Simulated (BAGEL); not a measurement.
**HF/STO-3G (density fitting with qzvpp-jkfit) run of GeH2BrF (SMILES [F][GeH2][Br])**

Aim: the vertical singlet–triplet gap of GeH2BrF at HF/STO-3G (density fitting with qzvpp-jkfit), from 2 runs. 

The calculation is run with BAGEL 1.2.2.

### Step 1. Starting point

GeH2BrF: 5 atoms, total charge 0, spin state singlet. SMILES: `[F][GeH2][Br]`. The shape is that of a PBE0-D4/def2-TZVP optimisation.

Bond lengths: F1–Ge2 1.731 Å, Ge2–Br3 2.286 Å, Ge2–H4 1.529 Å, Ge2–H5 1.529 Å. Angles: F1–Ge2–Br3 106.7°, F1–Ge2–H4 106.9°, F1–Ge2–H5 106.9°, Br3–Ge2–H4 109.4°, Br3–Ge2–H5 109.4°, H4–Ge2–H5 117.0°.

### Step 2. The energy at HF/STO-3G (density fitting with qzvpp-jkfit)

input.json reads:

```json
{ "bagel" : [

{
  "title" : "molecule",
  "basis" : "sto-3g",
  "df_basis" : "qzvpp-jkfit",
  "angstrom" : "true",
  "geometry" : [
    { "atom" : "F", "xyz" : [      -1.404200,      -0.636400,       0.708300 ] },
    { "atom" : "Ge", "xyz" : [      -0.067600,       0.121600,      -0.088700 ] },
    { "atom" : "Br", "xyz" : [       1.786000,      -1.117800,       0.415200 ] },
    { "atom" : "H", "xyz" : [       0.076200,       1.519100,       0.514700 ] },
    { "atom" : "H", "xyz" : [      -0.340400,       0.039900,      -1.590900 ] }
  ]
},

{
  "title" : "hf"
},

{
  "title" : "print",
  "file" : "orbitals.molden",
  "orbitals" : "true"
}

]}
```

Run with:

```sh
$ BAGEL_NUM_THREADS=1 BAGEL input.json > input.out
```

The log of the run:

```text
* using 1 threads per process

  ===============================================================
  ===============================================================

  *** Geometry ***

  { "atom" : "F", "xyz" : [     -2.653553,     -1.202622,      1.338493 ] },
  { "atom" : "Ge", "xyz" : [     -0.127745,      0.229791,     -0.167619 ] },
  { "atom" : "Br", "xyz" : [      3.375051,     -2.112336,      0.784614 ] },
  { "atom" : "H", "xyz" : [      0.143997,      2.870683,      0.972642 ] },
  { "atom" : "H", "xyz" : [     -0.643263,      0.075400,     -3.006365 ] },

  Number of auxiliary basis functions:      645

  Since a DF basis is specified, we compute 2- and 3-index integrals:
    o Being stored without compression. Storage requirement is 0.010 GB

  Number of basis functions:       43
  Number of electrons      :       78

    * METHOD: MOLECULE                             0.55

  *** RHF ***

  === Nuclear Repulsion ===
   436.5286569406

      * DIIS with orbital gradients will be used.

  === RHF iteration (sto-3g) ===
      0      -4695.60663385          0.00896249           0.12
      1      -4695.68072219          0.00175382           0.10
      2      -4695.68413434          0.00059727           0.11
      3      -4695.68469421          0.00010415           0.11
      4      -4695.68471258          0.00001766           0.10
      5      -4695.68471301          0.00000258           0.10
      6      -4695.68471302          0.00000057           0.09
      7      -4695.68471302          0.00000017           0.09
      8      -4695.68471302          0.00000004           0.06
      9      -4695.68471302          0.00000000           0.06
    * SCF iteration converged.

    * Permanent dipole moment:
           (    0.311821,    -0.713543,     0.439585) a.u.

    * METHOD: HF                                   1.22

    * METHOD: PRINT                                0.00

  ===============================================================
```

Run time: 2 s. Hardware: 1 thread of Intel Xeon 6975P-C (Granite Rapids), shared host; peak memory 0.11 GiB.

### Step 3. The triplet, same level

input.json reads:

```json
{ "bagel": [

{
  "title": "molecule",
  "basis": "sto-3g",
  "df_basis": "qzvpp-jkfit",
  "angstrom": true,
  "geometry": [
    { "atom": "F", "xyz": [      -1.404200,      -0.636400,       0.708300 ] },
    { "atom": "Ge", "xyz": [      -0.067600,       0.121600,      -0.088700 ] },
    { "atom": "Br", "xyz": [       1.786000,      -1.117800,       0.415200 ] },
    { "atom": "H", "xyz": [       0.076200,       1.519100,       0.514700 ] },
    { "atom": "H", "xyz": [      -0.340400,       0.039900,      -1.590900 ] }
  ]
},

{
  "title": "uhf",
  "nopen": 2
},

{
  "title": "print",
  "file": "orbitals.molden",
  "orbitals": true
}

]}
```

Run with:

```sh
$ BAGEL_NUM_THREADS=1 BAGEL input.json > input.out
```

The log of the run:

```text
* using 1 threads per process

  ===============================================================
  ===============================================================

  *** Geometry ***

  { "atom" : "F", "xyz" : [     -2.653553,     -1.202622,      1.338493 ] },
  { "atom" : "Ge", "xyz" : [     -0.127745,      0.229791,     -0.167619 ] },
  { "atom" : "Br", "xyz" : [      3.375051,     -2.112336,      0.784614 ] },
  { "atom" : "H", "xyz" : [      0.143997,      2.870683,      0.972642 ] },
  { "atom" : "H", "xyz" : [     -0.643263,      0.075400,     -3.006365 ] },

  Number of auxiliary basis functions:      645

  Since a DF basis is specified, we compute 2- and 3-index integrals:
    o Being stored without compression. Storage requirement is 0.010 GB

  Number of basis functions:       43
  Number of electrons      :       78

    * METHOD: MOLECULE                             0.51

  *** Open-shell HF ***

  === Nuclear Repulsion ===
   436.5286569406

      * DIIS with orbital gradients will be used.

  === UHF iteration (sto-3g) ===
      0      -4695.23759786          0.01701502           0.21
      1      -4695.34581233          0.00658177           0.20
      2      -4695.37609309          0.00374134           0.20
      3      -4695.38755393          0.00234116           0.21
      4      -4695.39710731          0.00086389           0.21
      5      -4695.39747912          0.00037130           0.20
      6      -4695.39800614          0.00008834           0.20
      7      -4695.39813653          0.00005011           0.20
      8      -4695.39818066          0.00001832           0.20
      9      -4695.39818327          0.00000520           0.20
     10      -4695.39818380          0.00000219           0.20
     11      -4695.39818393          0.00000104           0.19
     12      -4695.39818397          0.00000052           0.20
     13      -4695.39818397          0.00000022           0.20
     14      -4695.39818397          0.00000005           0.19
     15      -4695.39818397          0.00000002           0.17
     16      -4695.39818397          0.00000000           0.12
    * SCF iteration converged.

    * S^2 (UHF) is 2.0024

    * Permanent dipole moment:
           (   -1.145350,     0.284378,     0.026908) a.u.

    * METHOD: UHF                                  3.58

    * METHOD: PRINT                                0.00

  ===============================================================
```

It took 4.5 s on 1 thread of Intel Xeon 6975P-C (Granite Rapids), shared host; peak memory 0.11 GiB.

### Step 4. What came out

At HF/STO-3G (density fitting with qzvpp-jkfit):

```
                                        quantity           value
                           singlet: total energy  -4695.68471 Eh
                          singlet: dipole moment          2.27 D
                            singlet: HOMO energy        -8.55 eV
                            singlet: LUMO energy         8.57 eV
                          singlet: HOMO–LUMO gap        17.12 eV
                           triplet: total energy  -4695.39818 Eh
                          triplet: dipole moment          3.00 D
                                   triplet: ⟨S²⟩           2.002
vertical energy of the triplet above the singlet        7.797 eV
```

At this shape the triplet lies 7.80 eV (180 kcal/mol) above the singlet. In a minimal basis such a difference can be off by several eV, whatever the method.
